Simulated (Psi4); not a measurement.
# GeSiH6 (SMILES [SiH3][GeH3]): DSD-PBEP86/cc-pVDZ (density fitting for correlation)

What is the energy change on altering one bond length of GeSiH6 at DSD-PBEP86/cc-pVDZ (density fitting for correlation)? 

Program for the calculation: Psi4 1.11.

4 further runs of the same task are left out: 1 that didn't finish, 3 set aside as unsound or not needed. Runs told in other sessions of the task aren't counted.

## Step 1: The structure to begin with

GeSiH6: 8 atoms, total charge 0, spin state singlet. As SMILES, `[SiH3][GeH3]`. Geometry: relaxed at PBE0-D4/def2-TZVP.

Bond lengths: Si1–Ge2 2.378 Å, Si1–H3 1.487 Å, Si1–H4 1.487 Å, Si1–H5 1.487 Å, Ge2–H6 1.538 Å, Ge2–H7 1.538 Å, Ge2–H8 1.538 Å. Some angles: Si1–Ge2–H6 110.6°, Si1–Ge2–H7 110.6°, Si1–Ge2–H8 110.6°, Ge2–Si1–H3 110.1°, Ge2–Si1–H4 110.1°, Ge2–Si1–H5 110.1°, H6–Ge2–H7 108.3°, H6–Ge2–H8 108.3°, H7–Ge2–H8 108.3°, H3–Si1–H4 108.8°.

## Step 2: A single-point energy at DSD-PBEP86/cc-pVDZ (density fitting for correlation)

File input.json:

```json
{
 "schema_name": "qcschema_input",
 "schema_version": 1,
 "molecule": {
  "schema_name": "qcschema_molecule",
  "schema_version": 2,
  "symbols": ["Si", "Ge", "H", "H", "H", "H", "H", "H"],
  "geometry": [-0.97642149, 0.73037915, -1.90900133, 1.00098793, -0.74417415, 1.84701831, -3.58084203, 1.61987323, -1.3434063, -1.11645019, -1.33868199, -3.80458561, 0.49284057, 2.86199022, -2.99975125, 1.16992944, 1.38630309, 3.81611294, 3.69309177, -1.68280111, 1.28331301, -0.50890325, -2.9407918, 3.00485351],
  "molecular_charge": 0,
  "molecular_multiplicity": 1,
  "fix_symmetry": "c1",
  "fix_com": true,
  "fix_orientation": true
 },
 "driver": "energy",
 "model": {
  "method": "dsd-pbep86",
  "basis": "cc-pVDZ"
 },
 "keywords": {
  "puream": true,
  "e_convergence": 1e-09,
  "d_convergence": 1e-08,
  "scf_type": "pk",
  "dft_radial_points": 99,
  "dft_spherical_points": 590,
  "num_frozen_docc": 14
 }
}
```

Started as:

```console
$ psi4 --qcschema input.json -n 1 --memory 2200MB
```

stdout:

```text
[...]
  Running in c1 symmetry.
[...]
  Nuclear repulsion =  172.848354235310609
[...]
  Multiplicity = 1
[...]
  Nalpha       = 26
  Nbeta        = 26
[...]
    Number of basis functions: 75
[...]
   @RKS iter   1: -2368.01142515681295   -3.47484e+00   1.51862e-02 DIIS/ADIIS
[...]
   @RKS iter  10: -2368.73112539750537    1.36424e-12   1.54549e-09 DIIS
[...]
    Orbital Energies [Eh]
    ---------------------
    Doubly Occupied:
       1A   -403.010814     2A    -67.852163     3A    -51.360508
       4A    -45.592852     5A    -45.592723     6A    -45.592723
       7A     -6.871116     8A     -5.841463     9A     -4.911860
      10A     -4.911860    11A     -4.911756    12A     -4.031105
      13A     -4.031016    14A     -4.031015    15A     -1.499871
      16A     -1.499870    17A     -1.498623    18A     -1.496500
      19A     -1.496499    20A     -0.705592    21A     -0.629504
      22A     -0.452700    23A     -0.452675    24A     -0.421199
      25A     -0.421174    26A     -0.366317
[...]
  @RKS Final Energy: -2368.73112539750537
   => Energetics <=
    Nuclear Repulsion Energy =            172.8483542353106088
    One-Electron Energy =               -3643.8319633380247069
    Two-Electron Energy =                1131.2128717426846833
    DFT Exchange-Correlation Energy =     -28.9603880374761715
    Empirical Dispersion Energy =           0.0000000000000000
    VV10 Nonlocal Energy =                  0.0000000000000000
    Total Energy =                      -2368.7311253975058207
[...]
 Multipole Moments:
 ------------------------------------------------------------------------------------
     Multipole            Electronic (a.u.)      Nuclear  (a.u.)        Total (a.u.)
 ------------------------------------------------------------------------------------
 L = 1.  Multiply by 2.5417464519 to convert [e a0] to [Debye]
 Dipole X            :        -18.5327446           18.5113792           -0.0213654
 Dipole Y            :         13.6979041          -13.6823731            0.0155311
 Dipole Z            :        -32.3755220           32.3351036           -0.0404184
 Magnitude           :                                                    0.0482840
[...]
```

The result, in JSON:

```text
{
 "driver": "energy",
 "model": {
  "method": "dsd-pbep86",
  "basis": "cc-pVDZ"
 },
 "success": true,
 "return_result": -2368.859029847466,
 "properties": {
  "calcinfo_nbasis": 75,
  "calcinfo_nmo": 75,
  "calcinfo_nalpha": 26,
  "calcinfo_nbeta": 26,
  "calcinfo_natom": 8,
  "nuclear_repulsion_energy": 172.8483542353106,
  "return_energy": -2368.859029847466,
  "scf_one_electron_energy": -3643.8319633380247,
  "scf_two_electron_energy": 1131.2128717426847,
  "scf_xc_energy": -28.96038803747617,
  "scf_dipole_moment": [-0.021365411310192428, 0.015531053230171565, -0.04041844768813263],
  "scf_total_energy": -2368.7311253975054,
  "scf_iterations": 10
 }
}
```

Wall time 28 s (1 thread of Intel Xeon Platinum 8259CL at 2.50GHz (Skylake/Cascade Lake), shared host); peak memory 1.4 GiB.

## Step 3: The distorted shape, same level

File calc.py:

```python
import psi4

psi4.set_memory('2200 MB')
psi4.set_num_threads(1)
psi4.set_output_file('psi4.out', False)

m = psi4.geometry("""
Si    -1.71101661    -0.33537536    -1.36365283
Ge     0.26639280    -1.80992866     2.39236682
H     -4.31543716     0.55411872    -0.79805780
H     -1.85104532    -2.40443650    -3.25923710
H      0.49284057     2.86199022    -2.99975125
H      0.43533432     0.32054857     4.36146144
H      2.95849664    -2.74855563     1.82866151
H     -1.24349837    -4.00654631     3.55020201
units au
symmetry c1
no_reorient
no_com
""")

options = {'basis': 'cc-pVDZ', 'reference': 'rks', 'puream': True, 'e_convergence': 1e-09, 'd_convergence': 1e-08, 'scf_type': 'pk', 'dft_radial_points': 99, 'dft_spherical_points': 590, 'num_frozen_docc': 14}
psi4.set_options(options)

e, wfn = psi4.energy("dsd-pbep86", molecule=m, return_wfn=True)
print(f'total energy {e:.8f} hartree = {e * 27.211386:.5f} eV')
for k, v in sorted(psi4.core.scalar_variables().items()):
    print(f'{k:45s} {v:18.10f}')
```

Started as:

```console
$ python calc.py
```

psi4.out:

```text
[...]
  Running in c1 symmetry.
[...]
  Nuclear repulsion =  170.256902232746967
[...]
  Multiplicity = 1
[...]
  Nalpha       = 26
  Nbeta        = 26
[...]
    Number of basis functions: 75
[...]
   @RKS iter   1: -2367.92126990308589   -3.56095e+00   1.52338e-02 DIIS/ADIIS
[...]
   @RKS iter  10: -2368.65441222321078   -2.18279e-11   9.07474e-09 DIIS
[...]
    Orbital Energies [Eh]
    ---------------------
    Doubly Occupied:
       1A   -403.020820     2A    -67.895209     3A    -51.370430
       4A    -45.602847     5A    -45.602627     6A    -45.602609
       7A     -6.881051     8A     -5.877175     9A     -4.921966
      10A     -4.921678    11A     -4.921622    12A     -4.067130
      13A     -4.066458    14A     -4.066442    15A     -1.509687
      16A     -1.509635    17A     -1.508882    18A     -1.506425
      19A     -1.506377    20A     -0.708359    21A     -0.624341
      22A     -0.464649    23A     -0.440944    24A     -0.429451
      25A     -0.388445    26A     -0.343949
[...]
  @RKS Final Energy: -2368.65441222321078
   => Energetics <=
    Nuclear Repulsion Energy =            170.2569022327469668
    One-Electron Energy =               -3637.9692244821449094
    Two-Electron Energy =                1127.9823338467194844
    DFT Exchange-Correlation Energy =     -28.9244238205323505
    Empirical Dispersion Energy =           0.0000000000000000
    VV10 Nonlocal Energy =                  0.0000000000000000
    Total Energy =                      -2368.6544122232107838
[...]
 Multipole Moments:
 ------------------------------------------------------------------------------------
     Multipole            Electronic (a.u.)      Nuclear  (a.u.)        Total (a.u.)
 ------------------------------------------------------------------------------------
 L = 1.  Multiply by 2.5417464519 to convert [e a0] to [Debye]
 Dipole X            :         18.7188694          -18.9529723           -0.2341029
 Dipole Y            :         67.6357429          -68.0358531           -0.4001102
 Dipole Z            :        -59.9015374           60.1478774            0.2463400
 Magnitude           :                                                    0.5249531
[...]
```

The script printed:

```text
total energy -2368.78554769 hartree = -64457.93789 eV
CURRENT ENERGY                                  -2368.7855476886
CURRENT REFERENCE ENERGY                        -2368.6544122232
DD SOLVATION ENERGY                                 0.0000000000
DFT FUNCTIONAL TOTAL ENERGY                     -2368.6544122232
DFT TOTAL ENERGY                                -2368.7855476886
DFT VV10 ENERGY                                     0.0000000000
DFT XC ENERGY                                     -28.9244238205
DOUBLE-HYBRID CORRECTION ENERGY                    -0.1311354654
DSD-PBEP86 DOUBLE-HYBRID CORRECTION ENERGY         -0.1311354654
DSD-PBEP86 TOTAL ENERGY                         -2368.7855476886
GRID ELECTRONS ALPHA                               25.9999998616
GRID ELECTRONS BETA                                25.9999998616
GRID ELECTRONS TOTAL                               51.9999997231
NUCLEAR REPULSION ENERGY                          170.2569022327
ONE-ELECTRON ENERGY                             -3637.9692244821
PCM POLARIZATION ENERGY                             0.0000000000
PE ENERGY                                           0.0000000000
SCF ITERATION ENERGY                            -2368.6544122232
SCF ITERATIONS                                     10.0000000000
SCF TOTAL ENERGY                                -2368.6544122232
TWO-ELECTRON ENERGY                              1127.9823338467
XC GRID RADIAL POINTS                              99.0000000000
XC GRID SPHERICAL POINTS                          590.0000000000
XC GRID TOTAL POINTS                           443972.0000000000
```

Run time: 29 s. Hardware: 1 thread of Intel Xeon Platinum 8259CL at 2.50GHz (Skylake/Cascade Lake), shared host; peak memory 1.4 GiB.

## Step 4: Summary of results

Level: DSD-PBEP86/cc-pVDZ (density fitting for correlation), 14 core orbitals frozen.

```
                                                          quantity           value
                                         first shape: total energy  -2368.85903 Eh
                    first shape: HOMO energy (SCF part's orbitals)        -9.97 eV
                    first shape: LUMO energy (SCF part's orbitals)         2.60 eV
                  first shape: HOMO–LUMO gap (SCF part's orbitals)        12.57 eV
                                     distorted shape: total energy  -2368.78555 Eh
                distorted shape: HOMO energy (SCF part's orbitals)        -9.36 eV
                distorted shape: LUMO energy (SCF part's orbitals)         0.31 eV
              distorted shape: HOMO–LUMO gap (SCF part's orbitals)         9.67 eV
energy change with the Si1–H5 bond stretched from 1.487 to 2.230 Å        2.000 eV
```

In words: With the Si1–H5 bond stretched from 1.487 to 2.230 Å the energy rises by 2.00 eV (193 kJ/mol). The first shape isn't relaxed at this level, so the change isn't measured from a minimum. With no_com the log's rotational constants are taken about the origin, not the centre of mass, so they aren't the molecule's.
